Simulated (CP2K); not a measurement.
# C2H5N2Si− (SMILES CN[SiH-]C#N): PM6

What is the vertical ionisation energy of C2H5N2Si− at PM6? 

Program for the calculation: CP2K 2026.2.

4 further runs of the same task are left out: 2 that didn't finish, 2 set aside as unsound or not needed.

**1. The molecule**

C2H5N2Si− has 10 atoms, charge -1, and is taken as a singlet. SMILES: `CN[SiH-]C#N`. Geometry: relaxed at GFN2-xTB. This is one conformer, not always the lowest.

Bond lengths: C1–N2 1.430 Å, N2–Si3 1.780 Å, Si3–C4 1.846 Å, C4–N5 1.164 Å, C1–H6 1.103 Å, C1–H7 1.111 Å, C1–H8 1.092 Å, N2–H9 1.013 Å, Si3–H10 1.518 Å. Some angles: C1–N2–Si3 118.6°, N2–Si3–C4 102.3°, Si3–C4–N5 162.3°, C1–N2–H9 110.7°, Si3–N2–H9 111.9°, N2–C1–H6 111.5°, N2–C1–H7 114.5°, N2–C1–H8 108.1°, N2–Si3–H10 103.7°, C4–Si3–H10 98.5°.

**2. A single-point energy at PM6**

Input file molecule.xyz:

```xyz
10

C     -0.643190    -0.981130     0.484450
N      0.015440     0.165760     1.027930
Si     1.141430     1.072420    -0.009930
C      0.071320     1.535220    -1.440980
N     -0.453820     2.147080    -2.279930
H     -1.431250    -1.353890     1.160450
H      0.029450    -1.837840     0.267480
H     -1.113700    -0.687120    -0.455840
H      0.422470    -0.048810     1.930900
H      1.961840    -0.011690    -0.684530
```

Input file job.inp:

```
&GLOBAL
    PROJECT_NAME job
    RUN_TYPE ENERGY
    PRINT_LEVEL MEDIUM
&END

&FORCE_EVAL
    METHOD QUICKSTEP
    &DFT
        CHARGE -1
        MULTIPLICITY 1
        ! Quickstep
        &QS
            METHOD PM6
            EPS_DEFAULT 1.0E-10
            &SE
                &COULOMB
                    CUTOFF [angstrom] 50
                    RC_RANGE [angstrom] 0
                &END
                &EXCHANGE
                    CUTOFF [angstrom] 50
                    RC_RANGE [angstrom] 0
                &END
            &END
        &END
        ! isolated system
        &POISSON
            PERIODIC NONE
            POISSON_SOLVER ANALYTIC
        &END
        &SCF
            SCF_GUESS ATOMIC
            EPS_SCF 1.0E-07
            MAX_SCF 30
            &OT ON
                MINIMIZER DIIS
                PRECONDITIONER FULL_SINGLE_INVERSE
            &END
            &OUTER_SCF
                EPS_SCF 1.0E-07
                MAX_SCF 10
            &END
        &END
        ! extra output
        &PRINT
            &MOMENTS
                PERIODIC F
                REFERENCE COM
                MAX_MOMENT 1
            &END
            &MO_CUBES
                NLUMO 3
                NHOMO -1
                WRITE_CUBE F
            &END
            &HIRSHFELD OFF
            &END
        &END
    &END
    &SUBSYS
        &CELL
            ABC [angstrom] 13.4 14 14.2
            PERIODIC NONE
        &END
        &TOPOLOGY
            COORD_FILE_NAME molecule.xyz
            COORD_FILE_FORMAT XYZ
            &CENTER_COORDINATES
            &END
        &END
    &END
&END
```

Started as:

```console
$ OMP_NUM_THREADS=1 cp2k.psmp -i job.inp > job.out 2>&1
```

Log, shortened:

```text
CP2K| version string:                                       CP2K version 2026.2
[...]
 GLOBAL| Method name                                                        CP2K
[...]
 GLOBAL| Run type                                                         ENERGY
[...]
                             - Atoms:                                         10
[...]
                             - Spherical basis functions:                     30
[...]
 Number of electrons:                                                         28
[...]
     1 OT DIIS     0.80E-01    0.0     0.22672900       -21.5252382298 -2.15E+01
[...]
    23 OT DIIS     0.80E-01    0.0     0.00000008       -27.3778384283 -9.66E-13
  *** SCF run converged in    23 steps ***
  Core-core repulsion energy [eV]:                           1686.13926374816879
  Core Hamiltonian energy [eV]:                             -1203.19707345058259
  Two-electron integral energy [eV]:                        -2455.86212186600278
  Electronic energy [eV]:                                   -2431.12813438358398
  Total energy [eV]:                                         -744.98887063541497
  Atomic reference energy [eV]:                               745.58739244077617
  Heat of formation [kcal/mol]:                                13.80224181451677
[...]
 SE_DIPOLE| Moment [Debye]          1.62531082       5.38813631      -1.30468314
 SE_DIPOLE| Derivative [a.u.]       0.00000000       0.00000000       0.00000000
 *** WARNING in qs_scf_post_se.F:140 :: Printing of MO cube files not ***
 *** implemented for Semi-Empirical method.                           ***
 ENERGY| Total FORCE_EVAL ( QS ) energy [hartree]            -27.377838428306092
[...]
```

It took 2 s on 1 thread of Intel Xeon Platinum 8488C (Sapphire Rapids), shared host; peak memory 0.19 GiB.

**3. Doublet neutral C2H5N2Si**

molecule.xyz is that of step 2.

Input file gas.inp:

```
&GLOBAL
  PROJECT_NAME gas
  RUN_TYPE ENERGY
  PRINT_LEVEL MEDIUM
&END

&FORCE_EVAL
  METHOD QUICKSTEP
  &DFT
    CHARGE 0
    MULTIPLICITY 2
    LSD T
    # Quickstep
    &QS
      METHOD PM6
      EPS_DEFAULT 1.0E-10
      &SE
        &COULOMB
          CUTOFF [angstrom] 50
          RC_RANGE [angstrom] 0
        &END
        &EXCHANGE
          CUTOFF [angstrom] 50
          RC_RANGE [angstrom] 0
        &END
      &END
    &END
    # cluster boundary conditions
    &POISSON
      PERIODIC NONE
      POISSON_SOLVER ANALYTIC
    &END
    &SCF
      SCF_GUESS ATOMIC
      EPS_SCF 1.0E-07
      MAX_SCF 40
      &OT ON
        MINIMIZER DIIS
        PRECONDITIONER FULL_SINGLE_INVERSE
      &END
      &OUTER_SCF
        EPS_SCF 1.0E-07
        MAX_SCF 10
      &END
    &END
    # extra output
    &PRINT
      &MOMENTS
        PERIODIC F
        REFERENCE COM
        MAX_MOMENT 1
      &END
      &MO_CUBES
        NLUMO 5
        NHOMO -1
        WRITE_CUBE F
      &END
      &HIRSHFELD OFF
      &END
    &END
  &END
  &SUBSYS
    # vacuum box
    &CELL
      ABC [angstrom] 13.4 14 14.2
      PERIODIC NONE
    &END
    &TOPOLOGY
      COORD_FILE_NAME molecule.xyz
      COORD_FILE_FORMAT XYZ
      &CENTER_COORDINATES
      &END
    &END
  &END
&END
```

Started as:

```console
$ OMP_NUM_THREADS=1 cp2k.psmp -i gas.inp -o gas.out
```

Log, shortened:

```text
CP2K| version string:                                       CP2K version 2026.2
[...]
 GLOBAL| Method name                                                        CP2K
[...]
 GLOBAL| Run type                                                         ENERGY
[...]
                             - Atoms:                                         10
[...]
                             - Spherical basis functions:                     30
[...]
 Number of electrons:                                                         14
[...]
     1 OT DIIS     0.80E-01    0.0     0.11727793       -21.4622924229 -2.15E+01
[...]
    39 OT DIIS     0.80E-01    0.0     0.00000007       -27.2930389482 -5.58E-12
  *** SCF run converged in    39 steps ***
  Core-core repulsion energy [eV]:                           1686.13926374816879
  Core Hamiltonian energy [eV]:                             -1180.17593361922218
  Two-electron integral energy [eV]:                        -2497.28937912203446
  Electronic energy [eV]:                                   -2428.82062318023918
  Total energy [eV]:                                         -742.68135943207039
  Atomic reference energy [eV]:                               745.58739244077617
  Heat of formation [kcal/mol]:                                67.01471850790102
[...]
 SE_DIPOLE| Moment [Debye]         -2.31683751       2.41781437      -2.92274871
 SE_DIPOLE| Derivative [a.u.]       0.00000000       0.00000000       0.00000000
 *** WARNING in qs_scf_post_se.F:140 :: Printing of MO cube files not ***
 *** implemented for Semi-Empirical method.                           ***
 ENERGY| Total FORCE_EVAL ( QS ) energy [hartree]            -27.293038948224208
[...]
```

Wall time 3.3 s (1 thread of Intel Xeon Platinum 8488C (Sapphire Rapids), shared host); peak memory 0.19 GiB.

**4. Outcome**

Level: PM6.

| quantity | value |
| --- | --- |
| singlet C2H5N2Si−: total energy | -27.37784 Eh |
| singlet C2H5N2Si−: heat of formation | 13.8 kcal/mol |
| doublet neutral C2H5N2Si: total energy | -27.29304 Eh |
| doublet neutral C2H5N2Si: dipole moment | 4.44 D |
| doublet neutral C2H5N2Si: heat of formation | 67.0 kcal/mol |
| vertical detachment energy (to the doublet neutral) | 2.308 eV |

Removing an electron at fixed nuclei costs 2.31 eV (223 kJ/mol).
